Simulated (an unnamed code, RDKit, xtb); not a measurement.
**Isomers of C5H10OS, a sample narrowed down**

Which of a sample of isomers of C5H10OS is the most stable in the gas at 298.15 K, and what are its properties? The sample is small against all isomers, and the most stable one of this formula need not be in it.

The funnel: GFN2-xTB relaxations, single points with a density functional, relaxations at B3LYP-D3(BJ)/def2-SVP, harmonic vibrations (at GFN2-xTB), and a last energy at a higher level. All values are calculated.

### 1 Possible bonding patterns

Isomers were taken from a list of plausible structures; this is a sample, not all of them. That gives 14 candidates.

| label | SMILES | spin |
| --- | --- | --- |
| c017 | C[S@](=O)CC1CC1 | singlet |
| c124 | C[C@@H]1C[C@H](C)[S@]1=O | singlet |
| c128 | CC(C)(C=O)CS | singlet |
| c141 | CO[C@H](C)C(C)=S | singlet |
| c180 | CCC1(S)COC1 | singlet |
| c240 | COCCC(C)=S | singlet |
| c249 | C[C@@H]1CC[S@](=O)C1 | singlet |
| c282 | C=C(CCO)SC | singlet |
| c521 | C=C(COC)SC | singlet |
| c525 | CSCOC1CC1 | singlet |
| c585 | C[C@@H]1CCC[S@@]1=O | singlet |
| c681 | OCC[C@@H]1CCS1 | singlet |
| c690 | CCO/C=C/SC | singlet |
| c886 | CSCCC(C)=O | singlet |

Candidates are built by distance geometry, with a force field where one applies, in up to four conformers (letters a to d).

### 2 Cheap relaxation of all starts

All 44 starts are relaxed the same way. One of them, c525b (taken from a list of plausible isomers, embedded by distance geometry and MMFF94), in full:

Input file start.xyz:

```xyz
17
c525b
C      1.337477     1.598785     1.154495
C     -0.405591    -0.122441    -0.096668
C     -0.508224    -1.982422     1.399015
C      0.092199    -3.268312     1.799919
C     -1.055698    -3.227735     0.817863
O      0.296670    -1.219292     0.477675
S     -0.435062     1.369697     0.859998
H      1.858112     1.670459     0.190018
H      1.698527     0.756968     1.740004
H      1.512001     2.538977     1.656816
H     -1.423577    -0.448294    -0.400397
H      0.121140     0.095681    -1.047404
H     -1.109342    -1.467552     2.156438
H     -0.122003    -3.651708     2.839693
H      1.065536    -3.563552     1.462942
H     -1.994037    -3.562016     1.197538
H     -0.871901    -3.472385    -0.214667
```

Started as:

```console
xtb start.xyz --gfn 2 --opt
```

What it wrote, shortened:

```text
* xtb version 6.7.1
[...]
          :  # basis functions                  44          :
[...]
          :  # electrons                        42          :
[...]
          :  Hamiltonian                  GFN2-xTB          :
[...]
          :  net charge                          0          :
          :  unpaired electrons                  0          :
[...]
   *** convergence criteria satisfied after 11 iterations ***
[...]
   *** GEOMETRY OPTIMIZATION CONVERGED AFTER 17 ITERATIONS ***
[...]
   *** convergence criteria satisfied after 3 iterations ***
[...]
         ::                     SUMMARY                     ::
         :::::::::::::::::::::::::::::::::::::::::::::::::::::
         :: total energy             -23.079067070046 Eh    ::
         :: gradient norm              0.000652666165 Eh/a0 ::
         :: HOMO-LUMO gap              4.300335582952 eV    ::
         ::.................................................::
         :: SCC energy               -23.334731742279 Eh    ::
         :: -> isotropic ES            0.020869086296 Eh    ::
         :: -> anisotropic ES          0.001040967371 Eh    ::
         :: -> anisotropic XC          0.011306386586 Eh    ::
         :: -> dispersion             -0.010849267860 Eh    ::
         :: repulsion energy           0.255664672232 Eh    ::
         :: add. restraining           0.000000000000 Eh    ::
         :: total charge               0.000000000000 e     ::
         :::::::::::::::::::::::::::::::::::::::::::::::::::::
[...]
        21        2.0000           -0.3625091              -9.8644 (HOMO)
        22                         -0.2044747              -5.5640 (LUMO)
[...]
     #   Z          covCN         q      C6AA      α(0)
     1   6          3.745    -0.046    21.466     6.609
     2   6          3.704     0.131    18.586     6.164
     3   6          3.767     0.117    18.702     6.164
     4   6          3.806    -0.072    21.876     6.658
     5   6          3.805    -0.080    22.016     6.680
     6   8          1.710    -0.298    18.960     5.879
     7  16          1.945    -0.235   151.099    20.689
     8   1          0.925     0.048     2.344     2.394
     9   1          0.925     0.061     2.187     2.313
    10   1          0.925     0.060     2.201     2.320
    11   1          0.924     0.040     2.448     2.447
    12   1          0.925     0.055     2.259     2.350
    13   1          0.925     0.030     2.581     2.512
    14   1          0.926     0.044     2.396     2.420
[...]
     #   Z sym  total        # sym  WBO       # sym  WBO       # sym  WBO
 ---------------------------------------------------------------------------
     1   6      3.977 --     7      1.012     8      0.986     9      0.982
                            10      0.982
     2   6      3.950 --     6      1.026    12      0.968    11      0.965
                             7      0.953
     3   6      3.899 --     4      0.975     6      0.971     5      0.963
                            13      0.962
     4   6      3.943 --    14      0.980    15      0.978     5      0.976
                             3      0.975
     5   6      3.940 --    16      0.981    17      0.979     4      0.976
                             3      0.963
     6   8      2.149 --     2      1.026     3      0.971
     7  16      2.084 --     1      1.012     2      0.953
     8   1      0.998 --     1      0.986
[...]
molecular dipole:
                 x           y           z       tot (Debye)
 q only:        0.142      -0.356       0.011
   full:        0.372      -0.480      -0.108       1.567
molecular quadrupole (traceless):
[...]
          | TOTAL ENERGY              -23.079067070046 Eh   |
          | GRADIENT NORM               0.000652666165 Eh/α |
          | HOMO-LUMO GAP               4.300335582952 eV   |
           -------------------------------------------------
[...]
```

Hardware: 4 threads of Arm Neoverse V2, shared host.

### 3 Distinct minima at GFN2-xTB

44 of the 44 relaxations converged; 1 ended on a minimum already found. 43 distinct structures remain, the lowest 22 here:

| label | start | SMILES after | spin | energy (kcal/mol) |
| --- | --- | --- | --- | --- |
| c585a | drawn | C[C@@H]1CCC[S@@]1=O | singlet | 0.0 |
| c249b | drawn | C[C@@H]1CC[S@](=O)C1 | singlet | 0.8 |
| c249a | drawn | C[C@@H]1CC[S@](=O)C1 | singlet | 0.8 |
| c585b | drawn | C[C@@H]1CCC[S@@]1=O | singlet | 0.8 |
| c886c | drawn | CSCCC(C)=O | singlet | 8.9 |
| c124b | drawn | C[C@@H]1C[C@H](C)[S@]1=O | singlet | 9.1 |
| c886a | drawn | CSCCC(C)=O | singlet | 9.2 |
| c886b | drawn | CSCCC(C)=O | singlet | 9.4 |
| c886d | drawn | CSCCC(C)=O | singlet | 9.5 |
| c681c | drawn | OCC[C@@H]1CCS1 | singlet | 10.5 |
| c681d | drawn | OCC[C@@H]1CCS1 | singlet | 10.8 |
| c681a | drawn | OCC[C@@H]1CCS1 | singlet | 11.0 |
| c128a | drawn | CC(C)(C=O)CS | singlet | 11.3 |
| c128b | drawn | CC(C)(C=O)CS | singlet | 11.8 |
| c128d | drawn | CC(C)(C=O)CS | singlet | 12.0 |
| c681b | drawn | OCC[C@@H]1CCS1 | singlet | 12.1 |
| c128c | drawn | CC(C)(C=O)CS | singlet | 12.9 |
| c180a | drawn | CCC1(S)COC1 | singlet | 14.2 |
| c180b | drawn | CCC1(S)COC1 | singlet | 14.9 |
| c141a | drawn | CO[C@H](C)C(C)=S | singlet | 15.3 |
| c180c | drawn | CCC1(S)COC1 | singlet | 15.6 |
| c141b | drawn | CO[C@H](C)C(C)=S | singlet | 15.9 |

### 4 Single points on the low minima

A choice of the minima (the low ones first, few conformers of a pattern, up to a cap) and the lowest that fell apart get a single point at r2SCAN-D4/def2-SVP on the tight-binding geometry, and one at HF/STO-3G for comparison. The lowest singlets are also tried as triplets at the same geometry (label ending in t). Within 30 kcal/mol but not screened, among others: c886b, c886d, c681a, c128d, c681b, c128c, c180c, c240a, c141c, c240c and 17 more. The first, c585a:

Input file input.yaml:

```yaml
crystal:
  periodic: [false, false, false]
  atoms:
    - {symbol: C, position_ang: [-0.061784, 0.915962, -0.002471]}
    - {symbol: C, position_ang: [-0.511197, -0.296681, 0.781658]}
    - {symbol: C, position_ang: [0.459962, -0.752643, 1.856511]}
    - {symbol: C, position_ang: [0.045543, -2.170851, 2.228243]}
    - {symbol: C, position_ang: [-0.059590, -2.934153, 0.920819]}
    - {symbol: O, position_ang: [0.423904, -1.637950, -1.351582]}
    - {symbol: S, position_ang: [-0.673179, -1.755386, -0.388074]}
    - {symbol: H, position_ang: [0.243818, 1.719271, 0.665211]}
    - {symbol: H, position_ang: [-0.860193, 1.278571, -0.645790]}
    - {symbol: H, position_ang: [0.783154, 0.639433, -0.632120]}
    - {symbol: H, position_ang: [-1.511720, -0.162486, 1.198525]}
    - {symbol: H, position_ang: [1.471910, -0.757813, 1.445391]}
    - {symbol: H, position_ang: [0.441241, -0.085391, 2.719992]}
    - {symbol: H, position_ang: [-0.923946, -2.149339, 2.731243]}
    - {symbol: H, position_ang: [0.766661, -2.638746, 2.900003]}
    - {symbol: H, position_ang: [-0.742884, -3.778512, 0.970351]}
    - {symbol: H, position_ang: [0.910697, -3.269223, 0.559360]}
basis:
  gaussian:
    orbitals: def2-SVP
scf:
  lower_state_search: off
hamiltonian:
  xc: {name: r2SCAN}
  dispersion: d4
```

Started as:

```console
dft run input.yaml --threads 4 --pin off --max-ram 7830MiB --events-out events.jsonl --progress --plain --runs-dir runs
```

What it wrote, shortened:

```text
Warning: RAYON_NUM_THREADS=4 ignored (pool sized by the plan → 4); use --threads N
Functional definition: r2SCAN
  name "r2SCAN"
[...]
1718 factors; their error is unknown
[...]
mean field -18215.63935404 eV, -669.4123992572 hartree, gradient 3.7e-6 eV, S^2 0.000000; 0 other end points of the search recorded, 0 dependent functions left out
reference -18215.63936476 eV, -669.4123996512 hartree; 32, 32 occupied and 120, 120 virtual orbitals, 1718 factors
Total energy: -18215.75753240 eV, -669.4167422317 hartree
Checks for a lower state left out: stability, starts, cluster_reference, orbital_swaps, neighbouring_geometries, increment
```

It took 1.9 s on 4 threads of Arm Neoverse V2, shared host; peak memory 0.21 GiB.

Relative energies in kcal/mol, each column from its lowest structure that stays in one piece:

| label | SMILES | spin | GFN2-xTB | HF/STO-3G | r2SCAN-D4/def2-SVP |
| --- | --- | --- | --- | --- | --- |
| c886c | CSCCC(C)=O | singlet | 8.9 | 1.8 | 0.0 |
| c886a | CSCCC(C)=O | singlet | 9.2 | 0.0 | 0.3 |
| c128a | CC(C)(C=O)CS | singlet | 11.3 | 9.9 | 2.5 |
| c128b | CC(C)(C=O)CS | singlet | 11.8 | 10.1 | 2.7 |
| c141a | CO[C@H](C)C(C)=S | singlet | 15.3 | 22.9 | 17.0 |
| c681c | OCC[C@@H]1CCS1 | singlet | 10.5 | 1.1 | 17.4 |
| c681d | OCC[C@@H]1CCS1 | singlet | 10.8 | 0.9 | 17.9 |
| c141b | CO[C@H](C)C(C)=S | singlet | 15.9 | 24.1 | 17.9 |
| c240b | COCCC(C)=S | singlet | 16.0 | 25.2 | 19.7 |
| c585a | C[C@@H]1CCC[S@@]1=O | singlet | 0.0 | 78.8 | 22.8 |
| c585b | C[C@@H]1CCC[S@@]1=O | singlet | 0.8 | 80.7 | 23.4 |
| c249b | C[C@@H]1CC[S@](=O)C1 | singlet | 0.8 | 80.0 | 25.0 |
| c249a | C[C@@H]1CC[S@](=O)C1 | singlet | 0.8 | 79.6 | 25.4 |
| c180a | CCC1(S)COC1 | singlet | 14.2 | 2.5 | 25.7 |
| c180b | CCC1(S)COC1 | singlet | 14.9 | 3.8 | 26.0 |
| c124b | C[C@@H]1C[C@H](C)[S@]1=O | singlet | 9.1 | 93.7 | 35.9 |
| c128at | CC(C)(C=O)CS | triplet | – | – | 84.4 |
| c886ct | CSCCC(C)=O | triplet | – | – | 86.3 |

Measured from c886c, GFN2-xTB misplaces c124b by 36 kcal/mol against r2SCAN-D4/def2-SVP, so minima dropped on its energies alone could hide the lowest isomer.

### 5 Refinement at B3LYP-D3(BJ)/def2-SVP

5 candidates are relaxed at B3LYP-D3(BJ)/def2-SVP (chosen among the lowest in one piece, one conformer a pattern). The first, c886c:

Input file input.yaml:

```yaml
basis:
  gaussian: {orbitals: def2-SVP}
crystal:
  periodic: [false, false, false]
  atoms:
    - symbol: C
      position_ang: [0.670107, -0.445439, -0.971184]
    - symbol: C
      position_ang: [-1.553170, 0.440724, 0.478224]
    - symbol: C
      position_ang: [-0.879912, 0.547674, 1.842114]
    - symbol: C
      position_ang: [0.436465, 1.301364, 1.790415]
    - symbol: C
      position_ang: [1.417782, 0.908922, 2.865087]
    - symbol: O
      position_ang: [0.663985, 2.156913, 0.973253]
    - symbol: S
      position_ang: [-0.982644, -1.003311, -0.476230]
    - symbol: H
      position_ang: [1.337962, -0.443392, -0.113838]
    - symbol: H
      position_ang: [1.026847, -1.149307, -1.715805]
    - symbol: H
      position_ang: [0.600363, 0.551235, -1.396563]
    - symbol: H
      position_ang: [-1.361377, 1.336473, -0.113161]
    - symbol: H
      position_ang: [-2.626900, 0.294466, 0.581676]
    - symbol: H
      position_ang: [-1.528024, 1.118323, 2.515333]
    - symbol: H
      position_ang: [-0.737928, -0.443006, 2.276407]
    - symbol: H
      position_ang: [2.268445, 1.584968, 2.866032]
    - symbol: H
      position_ang: [0.931106, 0.923081, 3.837798]
    - symbol: H
      position_ang: [1.767466, -0.105430, 2.680891]
hamiltonian: {xc: {name: B3LYP}, dispersion: d3bj}
scf: {lower_state_search: off}
relax: {f_tol: 0.006}
```

Started as:

```console
dft run input.yaml --threads 4 --pin off --max-ram 7830MiB --events-out events.jsonl --progress --plain --runs-dir runs
```

What it wrote:

```text
Warning: RAYON_NUM_THREADS=4 ignored (pool sized by the plan → 4); use --threads N
The last accepted step is kept in runs//last_step.txt (removed where the run ends without a failure and the disk answers)
Functional definition: B3LYP
  name "B3LYP"
  parameter a0 = 0.2
  parameter ax = 0.72
  parameter ac = 0.81
  exchange = (1 - a0 - ax)*slater_x + ax*b88_x + a0*exact_x
  correlation = (1 - ac)*vwn_rpa_c + ac*lyp_c
these checks for a lower state are left out or cut short: stability, starts, cluster_reference, orbital_swaps, neighbouring_geometries, increment
1697 factors; integrals over basis functions are off by at most 3.5e-4 eV
mean field evaluation 1: about -18210.4646 eV, gradient 7.1e1 eV
mean field evaluation 2: about -18202.5752 eV, gradient 9.3e1 eV
mean field evaluation 4: about -18222.1311 eV, gradient 5.9e0 eV
mean field evaluation 8: about -18222.2358 eV, gradient 4.4e-1 eV
mean field evaluation 16: about -18222.2362 eV, gradient 3.9e-5 eV
mean field -18222.23621833 eV, -669.6548295483 hartree, gradient 3.1e-6 eV, S^2 0.000000; 0 other end points of the search recorded, 0 dependent functions left out
the calculation of the forces begins
reference -18222.23648679 eV, -669.6548394141 hartree; 32, 32 occupied and 120, 120 virtual orbitals, 1697 factors
relax step   1: F+E_penalty+E_count = -18222.98060844 eV  Δ(F+E_penalty+E_count) = +0.000e0 eV  max|allowed force component| = 5.979e-1 eV/Å  Δτ_max = 0.0000 Å  (17 SCF iters, accepted)
these checks for a lower state are left out or cut short: stability, starts, cluster_reference, orbital_swaps, neighbouring_geometries, increment
1697 factors; integrals over basis functions are off by at most 3.7e-4 eV
mean field -18222.30878277 eV, -669.6574962422 hartree, gradient 2.4e-6 eV, S^2 0.000000; 0 other end points of the search recorded, 0 dependent functions left out
the calculation of the forces begins
reference -18222.30905217 eV, -669.6575061427 hartree; 32, 32 occupied and 120, 120 virtual orbitals, 1697 factors
relax step   2: F+E_penalty+E_count = -18223.03868022 eV  Δ(F+E_penalty+E_count) = -5.807e-2 eV  max|allowed force component| = 1.731e-1 eV/Å  Δτ_max = 0.0920 Å  (21 SCF iters, accepted)
these checks for a lower state are left out or cut short: stability, starts, cluster_reference, orbital_swaps, neighbouring_geometries, increment
1697 factors; integrals over basis functions are off by at most 3.7e-4 eV
mean field evaluation 32: about -18222.3112 eV, gradient 2.3e-4 eV
mean field -18222.31115466 eV, -669.6575834077 hartree, gradient 2.0e-6 eV, S^2 0.000000; 0 other end points of the search recorded, 0 dependent functions left out
the calculation of the forces begins
reference -18222.31142322 eV, -669.6575932772 hartree; 32, 32 occupied and 120, 120 virtual orbitals, 1697 factors
relax step   3: F+E_penalty+E_count = -18223.04236223 eV  Δ(F+E_penalty+E_count) = -3.682e-3 eV  max|allowed force component| = 2.864e-1 eV/Å  Δτ_max = 0.0506 Å  (21 SCF iters, accepted)
[... from here on, the SCF cycles and remarks between the steps are left out ...]
relax step   4: F+E_penalty+E_count = -18223.04596515 eV  Δ(F+E_penalty+E_count) = -3.603e-3 eV  max|allowed force component| = 4.866e-2 eV/Å  Δτ_max = 0.0205 Å  (20 SCF iters, accepted)
relax step   5: F+E_penalty+E_count = -18223.04611786 eV  Δ(F+E_penalty+E_count) = -1.527e-4 eV  max|allowed force component| = 9.583e-2 eV/Å  Δτ_max = 0.0545 Å  (20 SCF iters, accepted)
relax step   6: F+E_penalty+E_count = -18223.04722171 eV  Δ(F+E_penalty+E_count) = -1.104e-3 eV  max|allowed force component| = 2.736e-2 eV/Å  Δτ_max = 0.0152 Å  (21 SCF iters, accepted)
relax step   7: F+E_penalty+E_count = -18223.04758121 eV  Δ(F+E_penalty+E_count) = -3.595e-4 eV  max|allowed force component| = 8.165e-3 eV/Å  Δτ_max = 0.0189 Å  (22 SCF iters, accepted)
relax step   8: F+E_penalty+E_count = -18223.04788164 eV  Δ(F+E_penalty+E_count) = -3.004e-4 eV  max|allowed force component| = 1.113e-2 eV/Å  Δτ_max = 0.0317 Å  (21 SCF iters, accepted)
relax step   9: F+E_penalty+E_count = -18223.04805748 eV  Δ(F+E_penalty+E_count) = -1.758e-4 eV  max|allowed force component| = 1.101e-2 eV/Å  Δτ_max = 0.0189 Å  (22 SCF iters, accepted)
relax step  10: F+E_penalty+E_count = -18223.04818781 eV  Δ(F+E_penalty+E_count) = -1.303e-4 eV  max|allowed force component| = 1.104e-2 eV/Å  Δτ_max = 0.0222 Å  (22 SCF iters, accepted)
relax step  11: F+E_penalty+E_count = -18223.04815787 eV  Δ(F+E_penalty+E_count) = +2.994e-5 eV  max|allowed force component| = 3.552e-2 eV/Å  Δτ_max = 0.0122 Å  (15 SCF iters, rejected (line search))
relax step  12: F+E_penalty+E_count = -18223.04821505 eV  Δ(F+E_penalty+E_count) = -2.724e-5 eV  max|allowed force component| = 9.578e-3 eV/Å  Δτ_max = 0.0061 Å  (14 SCF iters, accepted)
these checks for a lower state are left out or cut short: stability, starts, cluster_reference, orbital_swaps, neighbouring_geometries, increment
1697 factors; integrals over basis functions are off by at most 3.7e-4 eV
mean field evaluation 96: about -18222.2807 eV, gradient 2.7e-1 eV
mean field -18222.31750427 eV, -669.6578167514 hartree, gradient 8.6e-7 eV, S^2 0.000000; 0 other end points of the search recorded, 0 dependent functions left out
the calculation of the forces begins
reference -18222.31777302 eV, -669.6578266277 hartree; 32, 32 occupied and 120, 120 virtual orbitals, 1697 factors
relax step  13: F+E_penalty+E_count = -18223.04823070 eV  Δ(F+E_penalty+E_count) = -1.565e-5 eV  max|allowed force component| = 3.481e-3 eV/Å  Δτ_max = 0.0068 Å  (14 SCF iters, accepted)
Total energy: -18223.04849944 eV, -669.6846803287 hartree
Atom 0 at     0.655040    -0.480269    -1.009893 Å, force    -0.001189    -0.002481    -0.001605 eV/Å
Atom 1 at    -1.576714     0.452329     0.470490 Å, force    -0.000050    -0.000671     0.000128 eV/Å
Atom 2 at    -0.860680     0.511420     1.817204 Å, force     0.001527    -0.000806    -0.002785 eV/Å
Atom 3 at     0.460903     1.272001     1.789566 Å, force    -0.002571     0.001506     0.003481 eV/Å
Atom 4 at     1.421558     0.978448     2.922122 Å, force    -0.000997     0.000300     0.000612 eV/Å
Atom 5 at     0.716438     2.078909     0.922806 Å, force     0.001068    -0.000099    -0.002091 eV/Å
Atom 6 at    -1.067893    -0.924226    -0.618982 Å, force     0.001849     0.001463     0.000628 eV/Å
Atom 7 at     1.327844    -0.623239    -0.151072 Å, force     0.000842     0.000461     0.000866 eV/Å
Atom 8 at     0.971357    -1.157290    -1.816412 Å, force    -0.000302    -0.000189    -0.000622 eV/Å
Atom 9 at     0.728877     0.560589    -1.353932 Å, force    -0.000002     0.001114     0.000086 eV/Å
Atom 10 at    -1.449928     1.409185    -0.058092 Å, force    -0.000831     0.000044    -0.000190 eV/Å
Atom 11 at    -2.654092     0.284474     0.615001 Å, force    -0.000419     0.000282     0.000457 eV/Å
Atom 12 at    -1.488176     1.052533     2.552286 Å, force    -0.000203     0.001696     0.000536 eV/Å
Atom 13 at    -0.712548    -0.498228     2.234075 Å, force     0.000167    -0.001367     0.000580 eV/Å
Atom 14 at     2.246033     1.702967     2.916200 Å, force     0.000219    -0.000107    -0.000090 eV/Å
Atom 15 at     0.903975     0.993921     3.894809 Å, force     0.000200    -0.000232     0.000030 eV/Å
Atom 16 at     1.828579    -0.039265     2.794273 Å, force     0.000691    -0.000913    -0.000020 eV/Å
Dipole moment:     0.057675    -0.101874     0.490646 e Å
Checks for a lower state left out: stability, starts, cluster_reference, orbital_swaps, neighbouring_geometries, increment
```

Run time: 26 s. Hardware: 4 threads of Arm Neoverse V2, shared host; peak memory 0.41 GiB.

Energy change by step (eV): 0.0000, -0.0581, -0.0618, -0.0654, -0.0655, -0.0666, -0.0670, -0.0673, -0.0674, -0.0676, -0.0675, -0.0676, -0.0676.

After the run. Bond lengths: C2–C3 1.526 Å, C3–C4 1.525 Å, C4–C5 1.514 Å, C4–O6 1.211 Å, C1–S7 1.822 Å, C2–S7 1.828 Å, C1–H8 1.100 Å, C1–H9 1.099 Å, C1–H10 1.099 Å, C2–H11 1.100 Å, C2–H12 1.100 Å, C3–H13 1.108 Å, C3–H14 1.102 Å, C5–H15 1.098 Å, C5–H16 1.102 Å, C5–H17 1.104 Å. Some angles: C2–C3–C4 114.2°, C3–C2–S7 115.1°, C3–C4–C5 116.1°, C3–C4–O6 121.9°, C5–C4–O6 122.0°, C1–S7–C2 102.0°, C2–C3–H13 109.8°, C2–C3–H14 111.2°, C4–C3–H13 105.0°, C4–C3–H14 110.3°.

(Part 1 of 2 ends here.)
